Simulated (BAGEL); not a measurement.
**CH4FOSi (SMILES [CH2][SiH](O)F) at UHF/STO-3G (density fitting with qzvpp-jkfit)**

Aim: the energy change on altering one bond length of CH4FOSi at UHF/STO-3G (density fitting with qzvpp-jkfit), from 2 runs. 

The results are computed with BAGEL 1.2.2.

32 further runs of the same task are left out: 32 set aside as unsound or not needed.

### Step 1. The system as given

The species is CH4FOSi (8 atoms), meant as a doublet with charge 0. SMILES: `[CH2][SiH](O)F`. The shape is that of a PBE0-D4/def2-TZVP optimisation. This is one conformer, not always the lowest.

Bond lengths: C1–Si2 1.832 Å, Si2–O3 1.633 Å, Si2–F4 1.599 Å, C1–H5 1.086 Å, C1–H6 1.086 Å, Si2–H7 1.476 Å, O3–H8 0.958 Å. Angles: C1–Si2–O3 112.6°, C1–Si2–F4 106.6°, O3–Si2–F4 110.7°, C1–Si2–H7 114.2°, O3–Si2–H7 105.1°, F4–Si2–H7 107.6°, Si2–C1–H5 122.7°, Si2–C1–H6 122.3°, Si2–O3–H8 118.2°, H5–C1–H6 114.9°.

### Step 2. The energy at UHF/STO-3G (density fitting with qzvpp-jkfit)

File calc.json:

```json
{ "bagel" : [

{
  "title" : "molecule",
  "basis" : "sto-3g",
  "df_basis" : "qzvpp-jkfit",
  "angstrom" : true,
  "geometry" : [
    { "atom" : "C", "xyz" : [   -1.137900,    0.500400,    0.212700 ] },
    { "atom" : "Si", "xyz" : [    0.368300,   -0.275300,   -0.483200 ] },
    { "atom" : "O", "xyz" : [    1.355200,   -0.875000,    0.671700 ] },
    { "atom" : "F", "xyz" : [    1.114500,    0.855100,   -1.332300 ] },
    { "atom" : "H", "xyz" : [   -1.496300,    1.474500,   -0.105100 ] },
    { "atom" : "H", "xyz" : [   -1.767700,   -0.003400,    0.939800 ] },
    { "atom" : "H", "xyz" : [    0.102300,   -1.410300,   -1.389200 ] },
    { "atom" : "H", "xyz" : [    1.553900,   -0.323300,    1.429800 ] }
  ]
},
{
  "title" : "uhf",
  "nopen" : 1
},
{
  "title" : "print",
  "file" : "orbitals.molden",
  "orbitals" : true
}

]}
```

The run is started by

```bash
$ BAGEL_NUM_THREADS=1 BAGEL calc.json > calc.out
```

What it wrote:

```text
* using 1 threads per process

  ===============================================================
  ===============================================================

  *** Geometry ***

  { "atom" : "C", "xyz" : [     -2.150319,      0.945619,      0.401945 ] },
  { "atom" : "Si", "xyz" : [      0.695986,     -0.520242,     -0.913116 ] },
  { "atom" : "O", "xyz" : [      2.560957,     -1.653510,      1.269329 ] },
  { "atom" : "F", "xyz" : [      2.106100,      1.615905,     -2.517682 ] },
  { "atom" : "H", "xyz" : [     -2.827597,      2.786401,     -0.198610 ] },
  { "atom" : "H", "xyz" : [     -3.340469,     -0.006425,      1.775965 ] },
  { "atom" : "H", "xyz" : [      0.193319,     -2.665081,     -2.625208 ] },
  { "atom" : "H", "xyz" : [      2.936445,     -0.610948,      2.701930 ] },

  Number of auxiliary basis functions:      429

  Since a DF basis is specified, we compute 2- and 3-index integrals:
    o Being stored without compression. Storage requirement is 0.003 GB

  Number of basis functions:       28
  Number of electrons      :       41

    * METHOD: MOLECULE                             0.15

  *** Open-shell HF ***

  === Nuclear Repulsion ===
   173.8207859675

      * DIIS with orbital gradients will be used.

  === UHF iteration (sto-3g) ===
      0       -497.11015964          0.03356119           0.03
      1       -497.19940651          0.00693156           0.03
      2       -497.20433750          0.00184863           0.03
      3       -497.20500590          0.00059723           0.03
      4       -497.20524372          0.00010294           0.03
      5       -497.20528973          0.00004308           0.03
      6       -497.20530567          0.00001767           0.03
      7       -497.20530880          0.00000596           0.03
      8       -497.20530917          0.00000064           0.03
      9       -497.20530917          0.00000023           0.03
     10       -497.20530917          0.00000009           0.03
     11       -497.20530917          0.00000003           0.03
     12       -497.20530917          0.00000001           0.03
     13       -497.20530917          0.00000001           0.03
    * SCF iteration converged.

    * S^2 (UHF) is 0.7657

    * Permanent dipole moment:
           (    0.400382,    -0.200802,    -0.368262) a.u.

    * METHOD: UHF                                  0.50

    * METHOD: PRINT                                0.00

  ===============================================================
```

It took 0.79 s on 1 thread of Arm Neoverse V1, shared host.

### Step 3. The distorted shape, same level

File input.json:

```json
{ "bagel": [

{
  "title": "molecule",
  "basis": "sto-3g",
  "df_basis": "qzvpp-jkfit",
  "angstrom": true,
  "geometry": [
    { "atom": "C", "xyz": [      -1.363831,       0.616756,       0.317086 ] },
    { "atom": "Si", "xyz": [       0.368300,      -0.275300,      -0.483200 ] },
    { "atom": "O", "xyz": [       1.355200,      -0.875000,       0.671700 ] },
    { "atom": "F", "xyz": [       1.114500,       0.855100,      -1.332300 ] },
    { "atom": "H", "xyz": [      -1.722231,       1.590856,      -0.000714 ] },
    { "atom": "H", "xyz": [      -1.993631,       0.112956,       1.044186 ] },
    { "atom": "H", "xyz": [       0.102300,      -1.410300,      -1.389200 ] },
    { "atom": "H", "xyz": [       1.553900,      -0.323300,       1.429800 ] }
  ]
},

{
  "title": "uhf",
  "charge": 0,
  "nopen": 1
},

{
  "title": "print",
  "file": "orbitals.molden",
  "orbitals": true
}

]}
```

The run is started by

```bash
$ BAGEL_NUM_THREADS=1 BAGEL input.json > input.out
```

What it wrote:

```text
* using 1 threads per process

  ===============================================================
  ===============================================================

  *** Geometry ***

  { "atom" : "C", "xyz" : [     -2.577267,      1.165500,      0.599206 ] },
  { "atom" : "Si", "xyz" : [      0.695986,     -0.520242,     -0.913116 ] },
  { "atom" : "O", "xyz" : [      2.560957,     -1.653510,      1.269329 ] },
  { "atom" : "F", "xyz" : [      2.106100,      1.615905,     -2.517682 ] },
  { "atom" : "H", "xyz" : [     -3.254545,      3.006282,     -0.001349 ] },
  { "atom" : "H", "xyz" : [     -3.767417,      0.213456,      1.973226 ] },
  { "atom" : "H", "xyz" : [      0.193319,     -2.665081,     -2.625208 ] },
  { "atom" : "H", "xyz" : [      2.936445,     -0.610948,      2.701930 ] },

  Number of auxiliary basis functions:      429

  Since a DF basis is specified, we compute 2- and 3-index integrals:
    o Being stored without compression. Storage requirement is 0.003 GB

  Number of basis functions:       28
  Number of electrons      :       41

    * METHOD: MOLECULE                             0.14

  *** Open-shell HF ***

  === Nuclear Repulsion ===
   168.1050561933

      * DIIS with orbital gradients will be used.

  === UHF iteration (sto-3g) ===
      0       -497.08198825          0.03405768           0.03
      1       -497.17087641          0.00715198           0.03
      2       -497.17617999          0.00194869           0.03
      3       -497.17707419          0.00063522           0.03
      4       -497.17752398          0.00010511           0.03
      5       -497.17765791          0.00004538           0.03
      6       -497.17773622          0.00002342           0.03
      7       -497.17776778          0.00001242           0.03
      8       -497.17778211          0.00000352           0.03
      9       -497.17778318          0.00000151           0.03
     10       -497.17778349          0.00000050           0.03
     11       -497.17778353          0.00000011           0.03
     12       -497.17778353          0.00000004           0.03
     13       -497.17778353          0.00000002           0.03
     14       -497.17778353          0.00000001           0.03
    * SCF iteration converged.

    * S^2 (UHF) is 0.7835

    * Permanent dipole moment:
           (    0.250497,    -0.138720,    -0.319283) a.u.

    * METHOD: UHF                                  0.52

    * METHOD: PRINT                                0.00

  ===============================================================
```

Wall time 0.79 s (1 thread of Arm Neoverse V1, shared host).

### Step 4. Results

At UHF/STO-3G (density fitting with qzvpp-jkfit):

| quantity | value |
| --- | --- |
| first shape: total energy | -497.20531 Eh |
| first shape: dipole moment | 1.47 D |
| first shape: ⟨S²⟩ | 0.766 |
| distorted shape: total energy | -497.17778 Eh |
| distorted shape: dipole moment | 1.09 D |
| distorted shape: ⟨S²⟩ | 0.783 |
| energy change with the C1–Si2 bond stretched from 1.832 to 2.106 Å | 0.749 eV |

In words: With the C1–Si2 bond stretched from 1.832 to 2.106 Å the energy rises by 0.75 eV (72.3 kJ/mol). The first shape isn't relaxed at this level, so the change isn't measured from a minimum. The minimal basis adds a large error of its own.
